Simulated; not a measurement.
**Ga (sc type): a single-point run**

The task is a single-point run on Ga (sc type).

Computed with an electronic-structure code (DFT, PBEsol, all-electron LAPW, scalar-relativistic, unless a step's input says otherwise).

### Step 1. The system as given

It takes space group Pm-3m (No. 221, cubic). Conventional cell: a = 2.008 Å, b = 2.008 Å, c = 2.008 Å, α = 90.00°, β = 90.00°, γ = 90.00°. Ga (site symmetry m-3m) has 6 Ga at 2.01 Å in its first shell of neighbours.

As a file:

```cif
data_structure
_symmetry_space_group_name_H-M 'P 1'
_symmetry_Int_Tables_number 1
_cell_length_a 2.0082
_cell_length_b 2.0082
_cell_length_c 2.0082
_cell_angle_alpha 90.000
_cell_angle_beta 90.000
_cell_angle_gamma 90.000
_cell_volume 8.10
loop_
_atom_site_label
_atom_site_type_symbol
_atom_site_fract_x
_atom_site_fract_y
_atom_site_fract_z
_atom_site_occupancy
Ga1 Ga 0.00000 0.00000 0.00000 1
```

### Step 2. Input and run

The input, input.yaml:

```yaml
crystal:
  lattice:
    - [2.0081548312, 0.0, 0.0]
    - [0.0, 2.0081548312, 0.0]
    - [0.0, 0.0, 2.0081548312]
  atoms:
    - { symbol: Ga, position: [0.0, 0.0, 0.0] }
kpoints:
  mp_grid: { grid: [15, 15, 15] }
  band_path:
    path:
      - [0.0, 0.0, 0.0]
      - [0.0, 0.5, 0.0]
      - [0.5, 0.5, 0.0]
      - [0.0, 0.0, 0.0]
      - [0.5, 0.5, 0.5]
      - [0.0, 0.5, 0.0]
      - [0.5, 0.5, 0.5]
      - [0.5, 0.5, 0.0]
    npoints: 8
scf:
  occupations: { method: fermi_dirac, width: 0.1 }
  mixing: { algorithm: broyden, beta: 1.5, ndim: 1, preconditioner: none }
  max_iter: 60
hamiltonian:
  xc: pbesol
  pseudopotentials: { kind: all_electron, lapw: { basis_error: 0.001 } }
output:
  forces: true
  stress: true
  eigenvalues: true
  populations: true
```

On the command line:

```sh
$ dft run input.yaml --threads 1 --pin off --max-ram 2048MiB --backend cpu --events-out ev --progress --plain --runs-dir out
```

What it wrote:

```text
Error: invalid value for `scf.mixing.beta`: must be finite and in (0, 1]; got 1.5
```

Wall time 0.03 s (1 thread of Arm Neoverse V1, shared host); peak memory 0.031 GiB.

### Step 3. What went wrong

The run ended at the input check. Its message: «invalid value for `scf.mixing.beta`: must be finite and in (0, 1]; got 1.5»

The number typed is not permitted for that setting.

What to do: choose a value inside the allowed range.

### Step 4. Summary of results

| quantity | value |
| --- | --- |
| ending | refused |
| cause | value out of range |

What this shows: Nothing from this run should be quoted.
